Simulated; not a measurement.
# C6H8S+ (doublet): geometry at several levels, part 2 of 3

Wanted for C6H8S+ (doublet): geometry at several levels. Charge +1. Spin multiplicity 2.

Gaussian bases.

### Step 5. Relaxation, LDA/def2-SVP

input.yaml reads:

```yaml
crystal:
  periodic: [false, false, false]
  atoms:
    - { symbol: S, position_ang: [-15.2007236, 28.33778606, -3.24113898] }
    - { symbol: C, position_ang: [6.41660423, -13.06612047, 0.19594343] }
    - { symbol: C, position_ang: [7.7090492, -13.02021446, 0.70777724] }
    - { symbol: C, position_ang: [7.95863445, -12.31619379, 1.91721511] }
    - { symbol: C, position_ang: [6.90430369, -11.65791538, 2.6107365] }
    - { symbol: C, position_ang: [5.61188208, -11.70381463, 2.09889998] }
    - { symbol: C, position_ang: [5.36229223, -12.40786444, 0.88947457] }
    - { symbol: H, position_ang: [-16.00812217, 29.32192455, -2.74372861] }
    - { symbol: H, position_ang: [-16.1798963, 27.39592954, -3.09289838] }
    - { symbol: H, position_ang: [6.20148529, -13.60483301, -0.73836634] }
    - { symbol: H, position_ang: [8.53736104, -13.52262858, 0.18741387] }
    - { symbol: H, position_ang: [8.98136145, -12.27905427, 2.32336086] }
    - { symbol: H, position_ang: [7.11943373, -11.11934895, 3.54513] }
    - { symbol: H, position_ang: [4.78356763, -11.20149221, 2.61934901] }
    - { symbol: H, position_ang: [4.33952704, -12.44518995, 0.48343174] }
magnetization:
  spin_polarized: true
  initial_magnetization: 1
total_charge: 1
basis:
  gaussian: { orbitals: def2-SVP }
hamiltonian:
  xc: lda
relax:
  f_tol: 0.004
  max_steps: 150
```

The run is started by

```console
$ dft run input.yaml --threads 4 --pin off --max-ram 10240MiB --backend cpu --events-out ev --progress --plain --runs-dir out
```

Standard output:

```text
Warning: RAYON_NUM_THREADS=4 ignored (pool sized by the plan → 4); use --threads N
The last accepted step is kept in <dir> (removed where the run ends without a failure and the disk answers)
Engine: dft, aarch64-unknown-linux-gnu
Functional definition: SPW92
  exchange = slater_x
  correlation = pw_c
1617 factors; their error is unknown
mean field evaluation 1: about -17021.0807 eV, gradient 6.9e1 eV
mean field evaluation 2: about -13489.8476 eV, gradient 3.3e2 eV
mean field evaluation 4: about -17069.9375 eV, gradient 2.5e1 eV
mean field evaluation 8: about -17071.4917 eV, gradient 1.2e1 eV
mean field evaluation 16: about -17073.4435 eV, gradient 6.4e-3 eV
mean field evaluation 32: about -17074.4640 eV, gradient 3.9e0 eV
mean field -17074.67792178 eV, -627.4828399931 hartree, gradient 3.6e-6 eV, S^2 0.751426; 4 other end points of the search recorded, 0 dependent functions left out
[... from here on, the SCF cycles and remarks between the steps are left out, and one step in 2 is shown ...]
relax step   1: F+E_penalty+E_count = -17074.67792178 eV  Δ(F+E_penalty+E_count) = +0.000e0 eV  max|allowed force component| = 5.754e-1 eV/Å  Δτ_max = 0.0000 Å  (192 SCF iters, accepted)
relax step   2: F+E_penalty+E_count = -17074.69358000 eV  Δ(F+E_penalty+E_count) = -1.566e-2 eV  max|allowed force component| = 1.632e-1 eV/Å  Δτ_max = 0.0086 Å  (52 SCF iters, accepted)
relax step   4: F+E_penalty+E_count = -17074.69480718 eV  Δ(F+E_penalty+E_count) = -1.374e-5 eV  max|allowed force component| = 7.839e-3 eV/Å  Δτ_max = 0.0055 Å  (44 SCF iters, accepted)
relax step   6: F+E_penalty+E_count = -17074.69490334 eV  Δ(F+E_penalty+E_count) = -8.004e-5 eV  max|allowed force component| = 1.264e-2 eV/Å  Δτ_max = 0.0454 Å  (46 SCF iters, accepted)
relax step   8: F+E_penalty+E_count = -17074.69539665 eV  Δ(F+E_penalty+E_count) = -3.469e-4 eV  max|allowed force component| = 3.752e-2 eV/Å  Δτ_max = 0.1950 Å  (51 SCF iters, accepted)
relax step  10: F+E_penalty+E_count = -17074.69653560 eV  Δ(F+E_penalty+E_count) = -5.807e-4 eV  max|allowed force component| = 4.133e-2 eV/Å  Δτ_max = 0.1950 Å  (53 SCF iters, accepted)
relax step  12: F+E_penalty+E_count = -17074.69700963 eV  Δ(F+E_penalty+E_count) = -4.740e-4 eV  max|allowed force component| = 1.971e-2 eV/Å  Δτ_max = 0.0946 Å  (53 SCF iters, accepted)
relax step  14: F+E_penalty+E_count = -17074.69763267 eV  Δ(F+E_penalty+E_count) = -3.882e-4 eV  max|allowed force component| = 2.530e-2 eV/Å  Δτ_max = 0.1425 Å  (53 SCF iters, accepted)
relax step  16: F+E_penalty+E_count = -17074.69829787 eV  Δ(F+E_penalty+E_count) = -4.007e-4 eV  max|allowed force component| = 1.757e-2 eV/Å  Δτ_max = 0.1955 Å  (52 SCF iters, accepted)
relax step  18: F+E_penalty+E_count = -17074.69889349 eV  Δ(F+E_penalty+E_count) = -3.099e-4 eV  max|allowed force component| = 1.532e-2 eV/Å  Δτ_max = 0.1904 Å  (50 SCF iters, accepted)
relax step  20: F+E_penalty+E_count = -17074.69954606 eV  Δ(F+E_penalty+E_count) = -3.371e-4 eV  max|allowed force component| = 1.948e-2 eV/Å  Δτ_max = 0.1951 Å  (38 SCF iters, accepted)
relax step  22: F+E_penalty+E_count = -17074.70034236 eV  Δ(F+E_penalty+E_count) = -4.075e-4 eV  max|allowed force component| = 1.159e-2 eV/Å  Δτ_max = 0.1954 Å  (50 SCF iters, accepted)
relax step  24: F+E_penalty+E_count = -17074.70114864 eV  Δ(F+E_penalty+E_count) = -3.987e-4 eV  max|allowed force component| = 1.615e-2 eV/Å  Δτ_max = 0.1957 Å  (52 SCF iters, accepted)
relax step  26: F+E_penalty+E_count = -17074.70183970 eV  Δ(F+E_penalty+E_count) = -3.303e-4 eV  max|allowed force component| = 1.243e-2 eV/Å  Δτ_max = 0.1934 Å  (51 SCF iters, accepted)
relax step  28: F+E_penalty+E_count = -17074.70243798 eV  Δ(F+E_penalty+E_count) = -2.919e-4 eV  max|allowed force component| = 1.775e-2 eV/Å  Δτ_max = 0.1939 Å  (50 SCF iters, accepted)
relax step  30: F+E_penalty+E_count = -17074.70302702 eV  Δ(F+E_penalty+E_count) = -3.033e-4 eV  max|allowed force component| = 2.216e-2 eV/Å  Δτ_max = 0.1943 Å  (47 SCF iters, accepted)
relax step  32: F+E_penalty+E_count = -17074.70365955 eV  Δ(F+E_penalty+E_count) = -3.164e-4 eV  max|allowed force component| = 1.214e-2 eV/Å  Δτ_max = 0.1964 Å  (38 SCF iters, accepted)
relax step  34: F+E_penalty+E_count = -17074.70430404 eV  Δ(F+E_penalty+E_count) = -3.207e-4 eV  max|allowed force component| = 1.879e-2 eV/Å  Δτ_max = 0.1993 Å  (46 SCF iters, accepted)
relax step  36: F+E_penalty+E_count = -17074.70495801 eV  Δ(F+E_penalty+E_count) = -3.371e-4 eV  max|allowed force component| = 1.313e-2 eV/Å  Δτ_max = 0.1919 Å  (48 SCF iters, accepted)
relax step  38: F+E_penalty+E_count = -17074.70558235 eV  Δ(F+E_penalty+E_count) = -3.063e-4 eV  max|allowed force component| = 1.253e-2 eV/Å  Δτ_max = 0.1982 Å  (50 SCF iters, accepted)
relax step  40: F+E_penalty+E_count = -17074.70616614 eV  Δ(F+E_penalty+E_count) = -2.913e-4 eV  max|allowed force component| = 1.550e-2 eV/Å  Δτ_max = 0.1936 Å  (50 SCF iters, accepted)
relax step  42: F+E_penalty+E_count = -17074.70672291 eV  Δ(F+E_penalty+E_count) = -2.763e-4 eV  max|allowed force component| = 1.322e-2 eV/Å  Δτ_max = 0.1945 Å  (47 SCF iters, accepted)
relax step  44: F+E_penalty+E_count = -17074.70726974 eV  Δ(F+E_penalty+E_count) = -2.765e-4 eV  max|allowed force component| = 1.195e-2 eV/Å  Δτ_max = 0.1978 Å  (46 SCF iters, accepted)
relax step  46: F+E_penalty+E_count = -17074.70781684 eV  Δ(F+E_penalty+E_count) = -2.689e-4 eV  max|allowed force component| = 9.067e-3 eV/Å  Δτ_max = 0.1944 Å  (45 SCF iters, accepted)
relax step  48: F+E_penalty+E_count = -17074.70835778 eV  Δ(F+E_penalty+E_count) = -2.766e-4 eV  max|allowed force component| = 1.581e-2 eV/Å  Δτ_max = 0.1960 Å  (45 SCF iters, accepted)
relax step  50: F+E_penalty+E_count = -17074.70890314 eV  Δ(F+E_penalty+E_count) = -2.711e-4 eV  max|allowed force component| = 1.131e-2 eV/Å  Δτ_max = 0.1947 Å  (47 SCF iters, accepted)
relax step  52: F+E_penalty+E_count = -17074.70945338 eV  Δ(F+E_penalty+E_count) = -2.722e-4 eV  max|allowed force component| = 9.938e-3 eV/Å  Δτ_max = 0.1963 Å  (45 SCF iters, accepted)
relax step  54: F+E_penalty+E_count = -17074.70997104 eV  Δ(F+E_penalty+E_count) = -2.540e-4 eV  max|allowed force component| = 1.259e-2 eV/Å  Δτ_max = 0.1902 Å  (46 SCF iters, accepted)
relax step  56: F+E_penalty+E_count = -17074.71048358 eV  Δ(F+E_penalty+E_count) = -2.536e-4 eV  max|allowed force component| = 1.105e-2 eV/Å  Δτ_max = 0.1955 Å  (47 SCF iters, accepted)
relax step  58: F+E_penalty+E_count = -17074.71097407 eV  Δ(F+E_penalty+E_count) = -2.422e-4 eV  max|allowed force component| = 1.542e-2 eV/Å  Δτ_max = 0.1945 Å  (46 SCF iters, accepted)
relax step  60: F+E_penalty+E_count = -17074.71146931 eV  Δ(F+E_penalty+E_count) = -2.438e-4 eV  max|allowed force component| = 1.066e-2 eV/Å  Δτ_max = 0.1963 Å  (46 SCF iters, accepted)
relax step  62: F+E_penalty+E_count = -17074.71194016 eV  Δ(F+E_penalty+E_count) = -2.329e-4 eV  max|allowed force component| = 1.547e-2 eV/Å  Δτ_max = 0.1948 Å  (46 SCF iters, accepted)
relax step  64: F+E_penalty+E_count = -17074.71241919 eV  Δ(F+E_penalty+E_count) = -2.369e-4 eV  max|allowed force component| = 8.895e-3 eV/Å  Δτ_max = 0.1945 Å  (36 SCF iters, accepted)
relax step  66: F+E_penalty+E_count = -17074.71288048 eV  Δ(F+E_penalty+E_count) = -2.331e-4 eV  max|allowed force component| = 1.514e-2 eV/Å  Δτ_max = 0.1945 Å  (46 SCF iters, accepted)
relax step  68: F+E_penalty+E_count = -17074.71335462 eV  Δ(F+E_penalty+E_count) = -2.356e-4 eV  max|allowed force component| = 7.575e-3 eV/Å  Δτ_max = 0.1945 Å  (46 SCF iters, accepted)
relax step  70: F+E_penalty+E_count = -17074.71380452 eV  Δ(F+E_penalty+E_count) = -2.238e-4 eV  max|allowed force component| = 1.110e-2 eV/Å  Δτ_max = 0.1929 Å  (46 SCF iters, accepted)
relax step  72: F+E_penalty+E_count = -17074.71425459 eV  Δ(F+E_penalty+E_count) = -2.218e-4 eV  max|allowed force component| = 1.142e-2 eV/Å  Δτ_max = 0.1948 Å  (46 SCF iters, accepted)
relax step  74: F+E_penalty+E_count = -17074.71469403 eV  Δ(F+E_penalty+E_count) = -2.196e-4 eV  max|allowed force component| = 1.171e-2 eV/Å  Δτ_max = 0.1942 Å  (47 SCF iters, accepted)
relax step  76: F+E_penalty+E_count = -17074.71512186 eV  Δ(F+E_penalty+E_count) = -2.134e-4 eV  max|allowed force component| = 1.212e-2 eV/Å  Δτ_max = 0.1959 Å  (46 SCF iters, accepted)
relax step  78: F+E_penalty+E_count = -17074.71554927 eV  Δ(F+E_penalty+E_count) = -2.123e-4 eV  max|allowed force component| = 9.292e-3 eV/Å  Δτ_max = 0.1951 Å  (46 SCF iters, accepted)
relax step  80: F+E_penalty+E_count = -17074.71595376 eV  Δ(F+E_penalty+E_count) = -1.995e-4 eV  max|allowed force component| = 1.385e-2 eV/Å  Δτ_max = 0.1925 Å  (46 SCF iters, accepted)
relax step  82: F+E_penalty+E_count = -17074.71637264 eV  Δ(F+E_penalty+E_count) = -2.092e-4 eV  max|allowed force component| = 8.768e-3 eV/Å  Δτ_max = 0.1940 Å  (44 SCF iters, accepted)
relax step  84: F+E_penalty+E_count = -17074.71677333 eV  Δ(F+E_penalty+E_count) = -2.036e-4 eV  max|allowed force component| = 1.515e-2 eV/Å  Δτ_max = 0.1981 Å  (45 SCF iters, accepted)
relax step  86: F+E_penalty+E_count = -17074.71718629 eV  Δ(F+E_penalty+E_count) = -2.038e-4 eV  max|allowed force component| = 7.476e-3 eV/Å  Δτ_max = 0.1946 Å  (46 SCF iters, accepted)
relax step  88: F+E_penalty+E_count = -17074.71757292 eV  Δ(F+E_penalty+E_count) = -1.898e-4 eV  max|allowed force component| = 1.672e-2 eV/Å  Δτ_max = 0.1938 Å  (46 SCF iters, accepted)
relax step  90: F+E_penalty+E_count = -17074.71797107 eV  Δ(F+E_penalty+E_count) = -1.973e-4 eV  max|allowed force component| = 8.354e-3 eV/Å  Δτ_max = 0.1939 Å  (46 SCF iters, accepted)
relax step  92: F+E_penalty+E_count = -17074.71834579 eV  Δ(F+E_penalty+E_count) = -1.895e-4 eV  max|allowed force component| = 1.412e-2 eV/Å  Δτ_max = 0.1974 Å  (45 SCF iters, accepted)
relax step  94: F+E_penalty+E_count = -17074.71873045 eV  Δ(F+E_penalty+E_count) = -1.895e-4 eV  max|allowed force component| = 6.658e-3 eV/Å  Δτ_max = 0.1946 Å  (45 SCF iters, accepted)
relax step  96: F+E_penalty+E_count = -17074.71908925 eV  Δ(F+E_penalty+E_count) = -1.762e-4 eV  max|allowed force component| = 1.804e-2 eV/Å  Δτ_max = 0.1930 Å  (45 SCF iters, accepted)
relax step  98: F+E_penalty+E_count = -17074.71946245 eV  Δ(F+E_penalty+E_count) = -1.846e-4 eV  max|allowed force component| = 8.183e-3 eV/Å  Δτ_max = 0.1940 Å  (45 SCF iters, accepted)
relax step 100: F+E_penalty+E_count = -17074.71981678 eV  Δ(F+E_penalty+E_count) = -1.795e-4 eV  max|allowed force component| = 1.379e-2 eV/Å  Δτ_max = 0.1954 Å  (37 SCF iters, accepted)
relax step 102: F+E_penalty+E_count = -17074.72018318 eV  Δ(F+E_penalty+E_count) = -1.812e-4 eV  max|allowed force component| = 8.690e-3 eV/Å  Δτ_max = 0.1966 Å  (44 SCF iters, accepted)
relax step 104: F+E_penalty+E_count = -17074.72053183 eV  Δ(F+E_penalty+E_count) = -1.753e-4 eV  max|allowed force component| = 1.535e-2 eV/Å  Δτ_max = 0.1984 Å  (46 SCF iters, accepted)
relax step 106: F+E_penalty+E_count = -17074.72088593 eV  Δ(F+E_penalty+E_count) = -1.746e-4 eV  max|allowed force component| = 8.681e-3 eV/Å  Δτ_max = 0.1942 Å  (45 SCF iters, accepted)
relax step 108: F+E_penalty+E_count = -17074.72122173 eV  Δ(F+E_penalty+E_count) = -1.714e-4 eV  max|allowed force component| = 1.199e-2 eV/Å  Δτ_max = 0.1943 Å  (46 SCF iters, accepted)
relax step 110: F+E_penalty+E_count = -17074.72155874 eV  Δ(F+E_penalty+E_count) = -1.635e-4 eV  max|allowed force component| = 7.911e-3 eV/Å  Δτ_max = 0.1904 Å  (44 SCF iters, accepted)
relax step 112: F+E_penalty+E_count = -17074.72188421 eV  Δ(F+E_penalty+E_count) = -1.644e-4 eV  max|allowed force component| = 1.034e-2 eV/Å  Δτ_max = 0.1945 Å  (46 SCF iters, accepted)
relax step 114: F+E_penalty+E_count = -17074.72221399 eV  Δ(F+E_penalty+E_count) = -1.633e-4 eV  max|allowed force component| = 9.068e-3 eV/Å  Δτ_max = 0.1944 Å  (46 SCF iters, accepted)
relax step 116: F+E_penalty+E_count = -17074.72253763 eV  Δ(F+E_penalty+E_count) = -1.623e-4 eV  max|allowed force component| = 9.852e-3 eV/Å  Δτ_max = 0.1944 Å  (45 SCF iters, accepted)
relax step 118: F+E_penalty+E_count = -17074.72286174 eV  Δ(F+E_penalty+E_count) = -1.615e-4 eV  max|allowed force component| = 8.682e-3 eV/Å  Δτ_max = 0.1980 Å  (43 SCF iters, accepted)
relax step 120: F+E_penalty+E_count = -17074.72317828 eV  Δ(F+E_penalty+E_count) = -1.562e-4 eV  max|allowed force component| = 9.303e-3 eV/Å  Δτ_max = 0.1946 Å  (37 SCF iters, accepted)
relax step 122: F+E_penalty+E_count = -17074.72349311 eV  Δ(F+E_penalty+E_count) = -1.573e-4 eV  max|allowed force component| = 8.715e-3 eV/Å  Δτ_max = 0.1941 Å  (37 SCF iters, accepted)
relax step 124: F+E_penalty+E_count = -17074.72379994 eV  Δ(F+E_penalty+E_count) = -1.534e-4 eV  max|allowed force component| = 8.782e-3 eV/Å  Δτ_max = 0.1963 Å  (45 SCF iters, accepted)
relax step 126: F+E_penalty+E_count = -17074.72410774 eV  Δ(F+E_penalty+E_count) = -1.524e-4 eV  max|allowed force component| = 8.575e-3 eV/Å  Δτ_max = 0.1945 Å  (46 SCF iters, accepted)
relax step 128: F+E_penalty+E_count = -17074.72440421 eV  Δ(F+E_penalty+E_count) = -1.479e-4 eV  max|allowed force component| = 9.877e-3 eV/Å  Δτ_max = 0.1962 Å  (45 SCF iters, accepted)
relax step 130: F+E_penalty+E_count = -17074.72470348 eV  Δ(F+E_penalty+E_count) = -1.482e-4 eV  max|allowed force component| = 9.052e-3 eV/Å  Δτ_max = 0.1942 Å  (46 SCF iters, accepted)
relax step 132: F+E_penalty+E_count = -17074.72499150 eV  Δ(F+E_penalty+E_count) = -1.450e-4 eV  max|allowed force component| = 1.062e-2 eV/Å  Δτ_max = 0.1944 Å  (37 SCF iters, accepted)
relax step 134: F+E_penalty+E_count = -17074.72528250 eV  Δ(F+E_penalty+E_count) = -1.428e-4 eV  max|allowed force component| = 9.306e-3 eV/Å  Δτ_max = 0.1944 Å  (37 SCF iters, accepted)
relax step 136: F+E_penalty+E_count = -17074.72556286 eV  Δ(F+E_penalty+E_count) = -1.420e-4 eV  max|allowed force component| = 7.942e-3 eV/Å  Δτ_max = 0.1941 Å  (45 SCF iters, accepted)
relax step 138: F+E_penalty+E_count = -17074.72584573 eV  Δ(F+E_penalty+E_count) = -1.387e-4 eV  max|allowed force component| = 1.076e-2 eV/Å  Δτ_max = 0.1942 Å  (37 SCF iters, accepted)
relax step 140: F+E_penalty+E_count = -17074.72612343 eV  Δ(F+E_penalty+E_count) = -1.409e-4 eV  max|allowed force component| = 8.376e-3 eV/Å  Δτ_max = 0.1938 Å  (37 SCF iters, accepted)
relax step 142: F+E_penalty+E_count = -17074.72639769 eV  Δ(F+E_penalty+E_count) = -1.347e-4 eV  max|allowed force component| = 1.069e-2 eV/Å  Δτ_max = 0.1944 Å  (37 SCF iters, accepted)
relax step 144: F+E_penalty+E_count = -17074.72666698 eV  Δ(F+E_penalty+E_count) = -1.367e-4 eV  max|allowed force component| = 6.578e-3 eV/Å  Δτ_max = 0.1935 Å  (46 SCF iters, accepted)
relax step 146: F+E_penalty+E_count = -17074.72693360 eV  Δ(F+E_penalty+E_count) = -1.312e-4 eV  max|allowed force component| = 1.128e-2 eV/Å  Δτ_max = 0.1940 Å  (37 SCF iters, accepted)
relax step 148: F+E_penalty+E_count = -17074.72719816 eV  Δ(F+E_penalty+E_count) = -1.335e-4 eV  max|allowed force component| = 6.523e-3 eV/Å  Δτ_max = 0.1932 Å  (36 SCF iters, accepted)
relax step 150: F+E_penalty+E_count = -17074.72745733 eV  Δ(F+E_penalty+E_count) = -1.279e-4 eV  max|allowed force component| = 1.078e-2 eV/Å  Δτ_max = 0.1940 Å  (38 SCF iters, accepted)
[...]
this run last wrote the structure of step 150 to <dir>
Error: geometry relaxation did not converge after 150 steps: max|allowed force component| = 1.08e-2 eV/Å (threshold 4.0e-3). Raise `relax.max_steps` over both its present limit and 150, loosen `relax.f_tol`, or start from a geometry closer to equilibrium. Where this run's directory can be resumed (`checkpoint.write`), a resume goes on for up to `relax.max_steps` more
```

It took 4 min on 4 threads of Arm Neoverse V2, shared host; peak memory 0.36 GiB.

The run did not reach its result, so its numbers are not used.

[end of part 2 of 3]
